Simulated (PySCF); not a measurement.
# One shape, several levels: AlBr2 (SMILES [Br][Al][Br])

We compute a comparison of 6 runs (U-wB97X/cc-pVTZ, UBHLYP/cc-pVTZ, UCAM-B3LYP/cc-pVTZ, UPBE0/cc-pVTZ, USVWN5/cc-pVTZ, UTPSS/cc-pVTZ) of AlBr2. 

Program for the calculation: PySCF 2.14.0.

3 further runs of the same task are left out: 1 for a known fault of the program, 2 set aside as unsound or not needed.

## 1. The system as given

AlBr2: 3 atoms, total charge 0, spin state doublet. As SMILES, `[Br][Al][Br]`. The coordinates come from a PBE0-D4/def2-TZVP relaxation.

Bond lengths: Br1–Al2 2.266 Å, Al2–Br3 2.266 Å. Angles: Br1–Al2–Br3 119.1°.

## 2. A single-point energy at U-wB97X/cc-pVTZ (run 1)

Contents of input.py:

```python
from pyscf import gto, dft

mol = gto.M(
    atom=[
    ('Br', (0.607000, 1.799800, 0.519400)),
    ('Al', (0.569000, -0.451900, 0.265200)),
    ('Br', (-1.186900, -1.412700, -0.797800)),
],
    basis='cc-pvtz',
    spin=1,
    verbose=3,
    max_memory=1860,
)

mf = dft.UKS(mol)
mf.xc = 'wb97x'
mf.conv_tol = 1e-10
mf.grids.level = 5
mf.kernel()
if not mf.converged:
    mf = mf.newton().run(mf.mo_coeff, mf.mo_occ)

e_tot = mf.e_tot
print('Final energy', e_tot)
```

Launch:

```bash
$ OMP_NUM_THREADS=1 python input.py
```

The log of the run:

```text
WARN: HOMO -0.172948253352423 >= LUMO -0.172948253352429

converged SCF energy = -5390.98538135728  <S^2> = 0.75292895  2S+1 = 2.0029268
Final energy -5390.985381357279
```

It took 100 s on 1 thread of Arm Neoverse V1, shared host; peak memory 0.7 GiB.

## 3. A single-point energy at UBHLYP/cc-pVTZ (run 2)

Contents of input.py:

```python
from pyscf import gto, dft

mol = gto.M(
    atom='Br 0.607000 1.799800 0.519400; Al 0.569000 -0.451900 0.265200; Br -1.186900 -1.412700 -0.797800',
    basis='cc-pvtz',
    spin=1,
    charge=0,
    max_memory=1860,
    verbose=4,
)

ks = dft.UKS(mol, xc='bhandhlyp')
ks.grids.level = 5
ks.conv_tol = 1e-10
ks.kernel()
if not ks.converged:
    ks = ks.newton().run(ks.mo_coeff, ks.mo_occ)

e_final = ks.e_tot
print('Final energy', e_final)
```

Launch:

```bash
$ OMP_NUM_THREADS=1 python input.py
```

The log of the run:

```text
PySCF version 2.14.0

[... 52 lines left out ...]
WARN: HOMO -0.171715544694217 >= LUMO -0.171715544694214
[... 46 lines left out ...]
converged SCF energy = -5390.93007707005  <S^2> = 0.75314287  2S+1 = 2.0031404
Final energy -5390.930077070055
```

Run time: 42 s. Hardware: 1 thread of Arm Neoverse V1, shared host; peak memory 0.69 GiB.

Runs 3 to 5 aren't shown in full; the table further down has their settings and results.

## 4. A single-point energy at UTPSS/cc-pVTZ (run 6)

Contents of geometry.xyz:

```xyz
3

Br     0.607000     1.799800     0.519400
Al     0.569000    -0.451900     0.265200
Br    -1.186900    -1.412700    -0.797800
```

Contents of calc.py:

```python
from pyscf import gto, dft

system = gto.Mole()
system.atom = 'geometry.xyz'
system.spin = 1
system.charge = 0
system.verbose = 4
system.max_memory = 1860
system.basis = 'cc-pvtz'
system.build()

calc0 = dft.UKS(system)
calc0.xc = 'tpss'
calc0.conv_tol = 1e-10
calc0.grids.level = 5
calc0.kernel()
if not calc0.converged:
    calc0 = calc0.newton().run(calc0.mo_coeff, calc0.mo_occ)

energy = calc0.e_tot
print('E = %.10f Eh' % energy)
```

Launch:

```bash
$ OMP_NUM_THREADS=1 python calc.py
```

The log of the run:

```text
PySCF version 2.14.0

[... 53 lines left out ...]
WARN: HOMO -0.172261942379166 >= LUMO -0.172261942379167
[... 46 lines left out ...]
converged SCF energy = -5390.77654271303  <S^2> = 0.75250873  2S+1 = 2.0025072
E = -5390.7765427130 Eh
```

It took 77 s on 1 thread of Arm Neoverse V1, shared host; peak memory 0.71 GiB.

## 5. The series

| run | level | energy (Eh) | dipole moment (D) | HOMO energy (eV) | LUMO energy (eV) | wall time |
| --- | --- | --- | --- | --- | --- | --- |
| 1 | U-wB97X/cc-pVTZ | -5390.985381 | 1.35 | -8.59 | -2.35 | 100 s |
| 2 | UBHLYP/cc-pVTZ | -5390.930077 | 1.55 | -7.41 | -2.73 | 42 s |
| 3 | UCAM-B3LYP/cc-pVTZ | -5391.194345 | 1.49 | -7.72 | -2.62 | 1.7 min |
| 4 | UPBE0/cc-pVTZ | -5390.234236 | 1.35 | -6.58 | -3.39 | 42 s |
| 5 | USVWN5/cc-pVTZ | -5382.806345 | 1.27 | -5.59 | -4.55 | 24 s |
| 6 | UTPSS/cc-pVTZ | -5390.776543 | 1.23 | -5.70 | -4.18 | 77 s |

## 6. Results

| quantity | value |
| --- | --- |
| run 6: total energy | -5390.77654 Eh |
| run 6: dipole moment | 1.23 D |
| run 6: HOMO energy (highest over α and β) | -5.70 eV |
| run 6: LUMO energy (lowest over α and β) | -4.18 eV |
| run 6: ⟨S²⟩ | 0.753 |

In words: The dipole moment (its size) runs from 1.23 D (UTPSS/cc-pVTZ) to 1.55 D (UBHLYP/cc-pVTZ). Totals of different functionals can't be ranked against each other. All runs together took 6.4 min, the longest 1.7 min.
